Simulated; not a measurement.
# CH6BOSb: energies of removing a hydrogen

Aim: energies of removing a hydrogen, for CH6BOSb, run from a script.

Computed with the Python package of the program. Level of theory: r2SCAN/def2-SVP.

**1. The system**

Bond lengths: C1–B2 1.526 Å, B2–O3 1.449 Å, B2–Sb4 2.281 Å, C1–H5 1.117 Å, C1–H6 1.159 Å, C1–H7 1.143 Å, O3–H8 0.954 Å, Sb4–H9 1.840 Å, Sb4–H10 1.734 Å. Angles: C1–B2–O3 118.1°, C1–B2–Sb4 121.8°, O3–B2–Sb4 120.1°, B2–C1–H5 114.4°, B2–C1–H6 111.0°, B2–C1–H7 110.6°, H5–C1–H6 107.7°, H5–C1–H7 108.0°, H6–C1–H7 104.6°, B2–O3–H8 105.7°, B2–Sb4–H9 89.6°, B2–Sb4–H10 90.8°, H9–Sb4–H10 91.8°.

The script holds or builds the structure itself.

**2. Script**

The input, bde.py:

```python
'''X-H bond energies of CH6BOSb without relaxation.'''

import dft

SETTINGS = {
    'basis_set': 'def2-SVP',
    'functional': 'r2scan',
}


def single_point(molecule, charge=0, unpaired=0):
    calc = molecule.calculation().basis(gaussian=SETTINGS['basis_set']).functional(SETTINGS['functional'])
    if charge:
        calc = calc.charge(charge)
    if unpaired:
        calc = calc.spin('collinear', total=unpaired)
    return calc.run(threads=1).report['free_energy_ev']

def without(molecule, index):
    rest = dft.Crystal.molecule()
    for i, site in enumerate(molecule.cartesian_sites):
        if i != index:
            rest = rest.atom(site.symbol, site.position_ang)
    return rest

geometry = (
    dft.Crystal.molecule()
    .atom('C', (-0.8372, -0.06, -0.8305))
    .atom('B', (0.3483, -0.5374, 0.0033))
    .atom('O', (0.7367, -1.9297, -0.0965))
    .atom('Sb', (1.541, 0.8908, 1.3229))
    .atom('H', (-1.3103, -0.8552, -1.4563))
    .atom('H', (-1.6619, 0.3961, -0.1567))
    .atom('H', (-0.5252, 0.7951, -1.5214))
    .atom('H', (0.298, -2.3721, 0.6256))
    .atom('H', (-0.0321, 1.5256, 2.0359))
    .atom('H', (1.5257, 2.0957, 0.0766))
)

whole = single_point(geometry, 0)
hydrogen = single_point(dft.Crystal.molecule().atom('H', (0, 0, 0)), 0, 1)
print(f'E(molecule) = {whole:.5f} eV, E(H) = {hydrogen:.5f} eV')
for index in [6, 7, 9]:
    radical = single_point(without(geometry, index), 0, 1)
    print(f'H{index}: homolysis {(radical + hydrogen - whole):.3f} eV')
    anion = single_point(without(geometry, index), -1)
    print(f'H{index}: loss of a proton {(anion - whole):.3f} eV')
```

**3. The run**

Run with:

```console
> python bde.py
```

The log of the run:

```text
E(molecule) = -10393.25019 eV, E(H) = -13.58417 eV
H6: homolysis 4.602 eV
H6: loss of a proton 16.734 eV
H7: homolysis 3.819 eV
H7: loss of a proton 15.336 eV
H9: homolysis 2.821 eV
H9: loss of a proton 15.258 eV
```

Run time: 52 s. Hardware: 1 thread of Arm Neoverse V1, shared host; peak memory 0.25 GiB.

**4. What the script built**

Run 8 starts from these 9 atoms:

```xyz
9

C    -0.837   -0.060   -0.831
B     0.348   -0.537    0.003
O     0.737   -1.930   -0.097
Sb    1.541    0.891    1.323
H    -1.310   -0.855   -1.456
H    -1.662    0.396   -0.157
H    -0.525    0.795   -1.521
H     0.298   -2.372    0.626
H    -0.032    1.526    2.036
```

**5. What each run gave**

One row for each of the 8 runs:

```
run              system  unpaired or total moment  energy (eV)  <S²>  SCF cycles  CPU time (s)
  1             CH6BOSb                   not set  -10393.2502  0.00          18           5.2
  2                   H                         1     -13.5842  0.75           5          0.28
  3             CH5BOSb                         1  -10375.0638  0.76          26            11
  4  CH5BOSb, charge -1                   not set  -10376.5162  0.00          17           4.4
  5             CH5BOSb                         1  -10375.8469  0.76          28            11
  6  CH5BOSb, charge -1                   not set  -10377.9142  0.00          18             5
  7             CH5BOSb                         1  -10376.8453  0.76          20           9.6
  8  CH5BOSb, charge -1                   not set  -10377.9921  0.00          16           4.5
```

Totals carry meaning only in balanced differences at one level of theory.

**6. Summary of results**

```
                                              quantity                          value
weakest bond to hydrogen among those tried (homolysis)  H9 (counted from 0), 2.821 eV
            easiest loss of a proton among those tried                  H9, 15.258 eV
                                         runs compared                              8
```

In words: The fragments aren't relaxed and zero-point energy is left out, so these aren't bond dissociation enthalpies. Losing a bare proton in the gas phase costs far more than homolysis, as charges must be parted. All 8 runs converged (5 to 28 cycles). Reading the output:
- The geometry is a force-field or estimated start, not a minimum of this method, and the basis set is short of its limit. All parts are taken at fixed geometry, without zero-point energy.
- def2 sets replace the cores of elements past krypton by effective core potentials.
- The spin-orbit lowering of heavy atoms is left out.
- Anions want diffuse functions, which this basis lacks.
